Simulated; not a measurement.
**BClH3NO: molecular dynamics**

Aim: follow the molecule's vibrations and see whether its bonds hold. The start is relaxed first. Runs: 150 steps of 0.25 fs at constant energy, with velocities drawn for 1000 K; 150 steps of 1 fs under a Nosé-Hoover thermostat at 400 K. SMILES of the start: NB(O)Cl.

All numbers below are computed with an electronic-structure code (RKS PBE0-D4/STO-3G).

## 1. Starting point

Bond lengths: B1–Cl2 1.860 Å, B1–O3 1.410 Å, O3–H4 1.010 Å, B1–N5 1.550 Å, N5–H6 1.060 Å, N5–H7 1.060 Å. Angles: Cl2–B1–O3 120.0°, Cl2–B1–N5 120.0°, O3–B1–N5 120.0°, B1–O3–H4 109.5°, B1–N5–H6 120.0°, B1–N5–H7 120.0°, H6–N5–H7 120.0°.

Coordinates:

```xyz
7

B     0.0000    0.0000    0.0000
Cl    0.0000    0.0000    1.8600
O     1.2211    0.0000   -0.7050
H     1.5209   -0.9519   -0.8599
N    -1.3423    0.0000   -0.7750
H    -2.0112   -0.8164   -0.6764
H    -1.5914    0.8164   -1.4036
```

## 2. Preparing the start

Contents of input.yaml:

```yaml
crystal:
  periodic: [false, false, false]
  atoms:
    - { symbol: B, position_ang: [0.0, 0.0, 0.0] }
    - { symbol: Cl, position_ang: [0.0, 0.0, 1.86] }
    - { symbol: O, position_ang: [1.2211, 0.0, -0.705] }
    - { symbol: H, position_ang: [1.5209, -0.9519, -0.8599] }
    - { symbol: "N", position_ang: [-1.3423, 0.0, -0.775] }
    - { symbol: H, position_ang: [-2.0112, -0.8164, -0.6764] }
    - { symbol: H, position_ang: [-1.5914, 0.8164, -1.4036] }
basis:
  gaussian: { orbitals: STO-3G }
hamiltonian:
  xc: pbe0
  dispersion: d4
relax:
  f_tol: 0.02
  max_steps: 40
output:
  orbitals: {}
```

Started as:

```console
dft run input.yaml --threads 1 --pin off --max-ram 2048MiB --backend cpu --events-out ev --progress --plain --runs-dir out
```

Log (excerpt; [...] marks lines left out):

```text
Warning: RAYON_NUM_THREADS=1 ignored (pool sized by the plan → 1); use --threads N
[...]
Functional definition: PBE0
[...]
377 factors; integrals over basis functions are off by at most 1.8e-5 eV
[...]
mean field -16585.44735951 eV, -609.5039484419 hartree, gradient 3.5e-6 eV, S^2 0.000000; 0 other end points of the search recorded, 0 dependent functions left out
[...]
reference -16585.44737588 eV, -609.5039490437 hartree; 20, 20 occupied and 7, 7 virtual orbitals, 377 factors
relax step   1: F+E_penalty+E_count = -16585.54383770 eV  Δ(F+E_penalty+E_count) = +0.000e0 eV  max|allowed force component| = 2.726e0 eV/Å  Δτ_max = 0.0000 Å  (22 SCF iters, accepted)
[...]
relax step   4: F+E_penalty+E_count = -16586.93344246 eV  Δ(F+E_penalty+E_count) = -2.960e-1 eV  max|allowed force component| = 6.957e-1 eV/Å  Δτ_max = 0.1946 Å  (24 SCF iters, accepted)
[...]
relax step   7: F+E_penalty+E_count = -16587.21646567 eV  Δ(F+E_penalty+E_count) = -8.139e-2 eV  max|allowed force component| = 1.646e0 eV/Å  Δτ_max = 0.1952 Å  (30 SCF iters, accepted)
[...]
relax step  10: F+E_penalty+E_count = -16587.48605318 eV  Δ(F+E_penalty+E_count) = +3.014e-3 eV  max|allowed force component| = 6.158e-1 eV/Å  Δτ_max = 0.0901 Å  (23 SCF iters, rejected (line search))
[...]
relax step  13: F+E_penalty+E_count = -16587.51078168 eV  Δ(F+E_penalty+E_count) = -1.632e-4 eV  max|allowed force component| = 4.075e-2 eV/Å  Δτ_max = 0.0057 Å  (20 SCF iters, accepted)
[...]
relax step  14: F+E_penalty+E_count = -16587.51081993 eV  Δ(F+E_penalty+E_count) = -3.825e-5 eV  max|allowed force component| = 2.638e-3 eV/Å  Δτ_max = 0.0019 Å  (16 SCF iters, accepted)
378 factors; integrals over basis functions are off by at most 4.5e-5 eV
mean field -16587.41200960 eV, -609.5761480010 hartree, gradient 6.6e-5 eV, S^2 0.000000; 1 other end points of the search recorded, 0 dependent functions left out
[...]
reference -16587.41202469 eV, -609.5761485556 hartree; 20, 20 occupied and 7, 7 virtual orbitals, 378 factors
Total energy: -16587.51083502 eV, -609.5797797682 hartree
Atom 0 at    -0.017947    -0.171190     0.077013 Å, force     0.001704    -0.000414     0.000839 eV/Å
Atom 1 at    -0.228416    -0.233832     1.869575 Å, force    -0.000388     0.000162    -0.000781 eV/Å
Atom 2 at     1.270697    -0.225278    -0.376807 Å, force     0.000439    -0.000001    -0.000160 eV/Å
Atom 3 at     1.254599    -0.182377    -1.386944 Å, force    -0.000271     0.000022     0.000201 eV/Å
Atom 4 at    -1.176552    -0.073027    -0.707866 Å, force    -0.002638     0.000319     0.002416 eV/Å
Atom 5 at    -2.121602    -0.036556    -0.294381 Å, force     0.001690    -0.000160    -0.001718 eV/Å
Atom 6 at    -1.183677    -0.029640    -1.740488 Å, force    -0.000537     0.000072    -0.000798 eV/Å
Dipole moment:    -0.263797     0.053503    -0.925648 e Å
```

It took 23 s on 1 thread of Arm Neoverse V1, shared host; peak memory 0.13 GiB.

Relaxation path:

| step | energy from step 1 (eV) | largest force component (eV/Å) |
| --- | --- | --- |
| 1 | 0.0000 | 2.7257 |
| 2 | -0.6790 | 1.4167 |
| 3 | -1.0936 | 1.0637 |
| 4 | -1.3896 | 0.6957 |
| 5 | -1.5018 | 1.1493 |
| 6 | -1.5912 | 0.3584 |
| 7 | -1.6726 | 1.6463 |
| 8 | -1.9103 | 0.8539 |
| 9 | -1.9452 | 0.6284 |
| 10x | -1.9422 | 0.6158 |
| 11 | -1.9646 | 0.0600 |
| 12 | -1.9668 | 0.0799 |
| 13 | -1.9669 | 0.0408 |
| 14 | -1.9670 | 0.0026 |

Step 1 is the start. 1 step was tried and not accepted (marked x).

After: Bond lengths: B1–Cl2 1.806 Å, B1–O3 1.367 Å, O3–H4 1.011 Å, B1–N5 1.403 Å, N5–H6 1.032 Å, N5–H7 1.034 Å. Angles: Cl2–B1–O3 116.0°, Cl2–B1–N5 117.5°, O3–B1–N5 126.5°, B1–O3–H4 108.4°, B1–N5–H6 122.3°, B1–N5–H7 124.6°, H6–N5–H7 113.1°.

## 3. Run 1

150 steps of 0.25 fs at constant energy, with velocities drawn for 1000 K, from the relaxed start.

Contents of input.yaml:

```yaml
crystal:
  periodic: [false, false, false]
  atoms:
    - { symbol: B, position_ang: [-0.017947, -0.17119, 0.077013] }
    - { symbol: Cl, position_ang: [-0.228416, -0.233832, 1.869575] }
    - { symbol: O, position_ang: [1.270697, -0.225278, -0.376807] }
    - { symbol: H, position_ang: [1.254599, -0.182377, -1.386944] }
    - { symbol: "N", position_ang: [-1.176552, -0.073027, -0.707866] }
    - { symbol: H, position_ang: [-2.121602, -0.036556, -0.294381] }
    - { symbol: H, position_ang: [-1.183677, -0.02964, -1.740488] }
basis:
  gaussian: { orbitals: STO-3G }
hamiltonian:
  xc: pbe0
  dispersion: d4
md:
  timestep: 0.25
  n_steps: 150
  ensemble: nve
  temperature: 1000.0
  initial_velocities: maxwell_boltzmann
  seed: 774561
```

Started as:

```console
dft run input.yaml --threads 1 --pin off --max-ram 2048MiB --backend cpu --events-out ev --progress --plain --runs-dir out
```

Log (excerpt; [...] marks lines left out):

```text
Warning: RAYON_NUM_THREADS=1 ignored (pool sized by the plan → 1); use --threads N
[...]
[... 1 set-up line as earlier in the session ...]
[...]
383 factors; integrals over basis functions are off by at most 2.0e-5 eV
[...]
mean field -16587.41203524 eV, -609.5761489432 hartree, gradient 7.6e-5 eV, S^2 0.000000; 0 other end points of the search recorded, 0 dependent functions left out
[...]
reference -16587.41205025 eV, -609.5761494951 hartree; 20, 20 occupied and 7, 7 virtual orbitals, 383 factors
md step     0: t =     0.00 fs  T =  1000.0 K  F+E_penalty+E_count = -16587.51084557 eV  E_kin = 0.646300 eV  conserved = -16586.86454557 eV  (19 SCF iters)
[...]
md step    19: t =     4.75 fs  T =   641.7 K  F+E_penalty+E_count = -16587.27898552 eV  E_kin = 0.414701 eV  conserved = -16586.86428445 eV  (26 SCF iters)
[...]
md step    38: t =     9.50 fs  T =   417.6 K  F+E_penalty+E_count = -16587.13414176 eV  E_kin = 0.269869 eV  conserved = -16586.86427236 eV  (19 SCF iters)
[...]
md step    57: t =    14.25 fs  T =   344.4 K  F+E_penalty+E_count = -16587.08668287 eV  E_kin = 0.222561 eV  conserved = -16586.86412143 eV  (20 SCF iters)
[...]
md step    74: t =    18.50 fs  T =   345.9 K  F+E_penalty+E_count = -16587.08773561 eV  E_kin = 0.223557 eV  conserved = -16586.86417873 eV  (20 SCF iters)
md step    75: t =    18.75 fs  T =   338.1 K  F+E_penalty+E_count = -16587.08261324 eV  E_kin = 0.218505 eV  conserved = -16586.86410857 eV  (19 SCF iters)
```

## 4. The log goes on: dynamics from the start

Output, continued (excerpt; [...] marks lines left out):

```text
md step    76: t =    19.00 fs  T =   333.4 K  F+E_penalty+E_count = -16587.07952159 eV  E_kin = 0.215466 eV  conserved = -16586.86405514 eV  (19 SCF iters)
[...]
md step    94: t =    23.50 fs  T =   371.9 K  F+E_penalty+E_count = -16587.10443286 eV  E_kin = 0.240341 eV  conserved = -16586.86409173 eV  (20 SCF iters)
[...]
md step   112: t =    28.00 fs  T =   371.2 K  F+E_penalty+E_count = -16587.10393605 eV  E_kin = 0.239908 eV  conserved = -16586.86402760 eV  (19 SCF iters)
[...]
md step   130: t =    32.50 fs  T =   513.1 K  F+E_penalty+E_count = -16587.19573106 eV  E_kin = 0.331624 eV  conserved = -16586.86410660 eV  (20 SCF iters)
[...]
md step   148: t =    37.00 fs  T =   573.4 K  F+E_penalty+E_count = -16587.23476136 eV  E_kin = 0.370608 eV  conserved = -16586.86415296 eV  (20 SCF iters)
[...]
md step   149: t =    37.25 fs  T =   565.3 K  F+E_penalty+E_count = -16587.22950464 eV  E_kin = 0.365349 eV  conserved = -16586.86415608 eV  (20 SCF iters)
[...]
md step   150: t =    37.50 fs  T =   558.8 K  F+E_penalty+E_count = -16587.22533475 eV  E_kin = 0.361161 eV  conserved = -16586.86417414 eV  (21 SCF iters)
Total energy: -16587.22535016 eV, -609.5692883933 hartree
Atom 0 at    -0.078583    -0.128201     0.001961 Å, force     1.115611    -0.651761     2.334402 eV/Å
Atom 1 at    -0.187364    -0.239892     1.911516 Å, force    -0.508699     0.244647    -2.022007 eV/Å
Atom 2 at     1.234660    -0.236587    -0.324022 Å, force     0.296173     0.244739    -0.302016 eV/Å
Atom 3 at     1.375202    -0.085962    -1.310909 Å, force    -0.083656    -0.085769    -0.217858 eV/Å
Atom 4 at    -1.199774    -0.085055    -0.811554 Å, force     0.269735     0.184484     1.722356 eV/Å
Atom 5 at    -2.101048     0.037439    -0.364365 Å, force    -1.110911     0.046690     0.136983 eV/Å
Atom 6 at    -1.223626    -0.101334    -1.813632 Å, force     0.021747     0.016970    -1.651860 eV/Å
Dipole moment:    -0.263805     0.128261    -1.040270 e Å
```

Run time: 2.6 min. Hardware: 1 thread of Arm Neoverse V1, shared host; peak memory 0.081 GiB.

## 5. The trajectory

One step in 11; energies are changes from step 0:

| time (fs) | T (K) | potential energy change (meV/atom) | total energy change (meV/atom) |
| --- | --- | --- | --- |
| 0.0 | 1000 | 0.0 | 0.00 |
| 2.8 | 806 | 18.0 | 0.05 |
| 5.5 | 536 | 42.9 | 0.07 |
| 8.2 | 451 | 50.7 | 0.03 |
| 11.0 | 377 | 57.6 | 0.07 |
| 13.8 | 378 | 57.5 | 0.04 |
| 16.5 | 353 | 59.8 | 0.04 |
| 19.2 | 333 | 61.6 | 0.07 |
| 22.0 | 430 | 52.7 | 0.03 |
| 24.8 | 381 | 57.2 | 0.06 |
| 27.5 | 378 | 57.4 | 0.06 |
| 30.2 | 485 | 47.6 | 0.03 |
| 33.0 | 533 | 43.2 | 0.06 |
| 35.8 | 627 | 34.4 | 0.03 |
| 37.5 | 559 | 40.8 | 0.05 |

time (fs), T (K) and a bar:
```
      0.0       1000 ##############################
      1.8        868 ########################
      3.2        786 #####################
      5.0        606 #############
      6.5        444 #####
      8.2        451 ######
      9.8        403 ####
     11.5        397 ###
     13.0        421 ####
     14.8        321 
     16.2        342 #
     18.0        364 ##
     19.5        338 #
     21.2        431 #####
     22.8        400 ####
     24.5        374 ##
     26.0        416 ####
     27.8        373 ##
     29.2        426 #####
     31.0        500 ########
     32.5        513 #########
     34.2        610 #############
     35.8        627 ##############
     37.5        559 ###########
```

## 6. Positions and forces

Extended XYZ, with forces in eV/Å:

```xyz
7
time_fs=4.8 T=642 dE=0.2319
B    -0.036   -0.205    0.111   -0.890    0.523   -2.397
Cl   -0.207   -0.230    1.843   -0.454   -0.193    1.934
O     1.216   -0.217   -0.332    2.549   -0.182   -0.383
H     1.377   -0.244   -1.329   -0.705    0.075    0.336
N    -1.163   -0.060   -0.719   -1.098   -0.145   -0.480
H    -2.116   -0.189   -0.332    0.120    0.191   -0.023
H    -1.208    0.095   -1.761    0.477   -0.270    1.013
7
time_fs=9.5 T=418 dE=0.3767
B    -0.068   -0.228    0.102   -0.212    0.714   -1.618
Cl   -0.188   -0.227    1.828   -0.808   -0.286    2.567
O     1.192   -0.212   -0.288    2.769   -0.187    0.050
H     1.371   -0.290   -1.260   -0.349    0.060   -0.810
N    -1.164   -0.051   -0.729   -1.238   -0.716    1.298
H    -2.098   -0.298   -0.374   -0.303    0.315   -0.153
H    -1.149    0.174   -1.711    0.140    0.100   -1.334
7
time_fs=14.0 T=360 dE=0.4137
B    -0.102   -0.238    0.067    1.508    0.554    1.259
Cl   -0.174   -0.225    1.828   -0.982   -0.325    1.843
O     1.204   -0.210   -0.252    1.416   -0.374   -2.212
H     1.288   -0.316   -1.269    0.133    0.232    0.602
N    -1.184   -0.048   -0.733   -1.337    0.193   -2.604
H    -2.131   -0.342   -0.446   -0.170    0.381   -0.254
H    -1.065    0.234   -1.754   -0.568   -0.661    1.366
7
time_fs=18.8 T=338 dE=0.4282
B    -0.111   -0.237    0.051    1.105    0.632    1.789
Cl   -0.165   -0.226    1.838   -1.060   -0.303    1.093
O     1.234   -0.211   -0.238   -0.730   -0.243   -1.342
H     1.237   -0.304   -1.240    0.774    0.092   -0.741
N    -1.223   -0.048   -0.761    0.058   -0.685    0.983
H    -2.196   -0.312   -0.560   -0.104    0.153    0.305
H    -1.068    0.215   -1.712   -0.041    0.354   -2.087
7
time_fs=23.5 T=372 dE=0.4064
B    -0.100   -0.224    0.065   -0.319    0.672   -0.587
Cl   -0.163   -0.228    1.856   -0.944   -0.221    0.706
O     1.256   -0.217   -0.246   -1.109   -0.162   -1.795
H     1.327   -0.264   -1.272    0.129    0.108    0.601
N    -1.260   -0.052   -0.791    1.754    0.077   -1.283
H    -2.272   -0.243   -0.618    0.664    0.116    0.532
H    -1.116    0.191   -1.833   -0.175   -0.591    1.825
7
time_fs=28.0 T=371 dE=0.4069
B    -0.093   -0.199    0.071   -0.338    0.499   -1.980
Cl   -0.167   -0.232    1.876   -0.799   -0.116   -0.003
O     1.262   -0.224   -0.272   -1.359    0.003    0.459
H     1.446   -0.208   -1.257   -0.415    0.028   -0.571
N    -1.270   -0.058   -0.825    2.559   -0.657    3.541
H    -2.260   -0.163   -0.566   -0.039    0.024    0.511
H    -1.171    0.105   -1.805    0.391    0.219   -1.956
7
time_fs=32.8 T=522 dE=0.3095
B    -0.090   -0.163    0.042    0.474   -0.029   -0.712
Cl   -0.175   -0.236    1.897   -0.662    0.045   -1.148
O     1.253   -0.231   -0.298   -0.646    0.158   -0.117
H     1.478   -0.144   -1.288   -0.739   -0.050    0.290
N    -1.245   -0.071   -0.827    1.021   -0.007    0.321
H    -2.217   -0.065   -0.427    0.749    0.055   -0.575
H    -1.187    0.012   -1.897   -0.198   -0.172    1.940
7
time_fs=37.5 T=559 dE=0.2855
B    -0.079   -0.128    0.002    1.116   -0.652    2.334
Cl   -0.187   -0.240    1.911   -0.509    0.245   -2.022
O     1.235   -0.237   -0.324    0.296    0.245   -0.302
H     1.375   -0.086   -1.311   -0.084   -0.086   -0.218
N    -1.200   -0.085   -0.812    0.270    0.184    1.722
H    -2.101    0.037   -0.364   -1.111    0.047    0.137
H    -1.224   -0.101   -1.814    0.022    0.017   -1.652
```

On run 1: The temperature starts at 1000 K and averages 460 K in the second half, where it ranges from 333 to 638 K; a mean near half the start is what vibrations about a minimum give, since they share energy equally between motion and strain. The total energy strays from its start by at most 0.08 meV/atom, 0.2 % of the mean kinetic energy, so a step of 0.25 fs is short enough over this time. The bonds all hold.

(Continued in part 2 of 2.)
